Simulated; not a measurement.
# TiOs3: the cost of one run

Computed with an electronic-structure code (DFT PBEsol, scalar-relativistic, plane waves, PAW, unless a step's input says otherwise).

4 further runs of the same task are left out: 2 for a known fault of the program, 2 that didn't finish.

### Step 1. The structure to begin with

Symmetry: Pm-3m, No. 221, cubic system. The conventional cell has a = 3.888 Å, b = 3.888 Å, c = 3.888 Å, α = 90.00°, β = 90.00°, γ = 90.00°. Around Ti (site symmetry m-3m) lie 12 Os at 2.75 Å. Os (site symmetry 4/mmm) is surrounded by 4 Ti at 2.75 Å and 8 Os at 2.75 Å.

Coordinates:

```
CELL_PARAMETERS angstrom
3.88773 0.00000 0.00000
0.00000 3.88773 0.00000
0.00000 0.00000 3.88773
ATOMIC_POSITIONS crystal
Ti 0.00000 0.00000 0.00000
Os 0.50000 0.50000 0.00000
Os 0.50000 0.00000 0.50000
Os 0.00000 0.50000 0.50000
```

The structure comes from the Materials Project (structure only).

### Step 2. Another functional, on a distorted cell: r2SCAN

Against the listed cell: strain xx, yy, zz, yz, xz, xy = +4.3, +4.3, +4.3, +0.0, +0.0, +0.0 %.

The input, input.yaml:

```yaml
crystal:
  lattice:
    - [4.0538568738, 0.0, 0.0]
    - [0.0, 4.0538568738, 0.0]
    - [0.0, 0.0, 4.0538568738]
  atoms:
    - { symbol: Ti, position: [0.0, 0.0, 0.0] }
    - { symbol: Os, position: [0.5, 0.5, 0.0] }
    - { symbol: Os, position: [0.5, 0.0, 0.5] }
    - { symbol: Os, position: [0.0, 0.5, 0.5] }
basis:
  ecutwfc: 500
kpoints:
  mp_grid: { grid: [12, 12, 12] }
hamiltonian:
  xc: r2scan
scf:
  occupations: { method: gaussian, width: 0.1 }
output:
  forces: true
  stress: true
  eigenvalues: true
  write_density: true
  write_potential: true
  elf: true
  volumetric_format: npy
```

Command:

```
> dft run input.yaml --threads 1 --pin off --max-ram 1331MiB --backend cpu --events-out ev --progress --plain --runs-dir out
```

**Question.** How long does this run take on 1 thread of an x86-64 CPU, shared host, and how much memory does it need?

About 25 s, with a peak of 0.64 GiB.
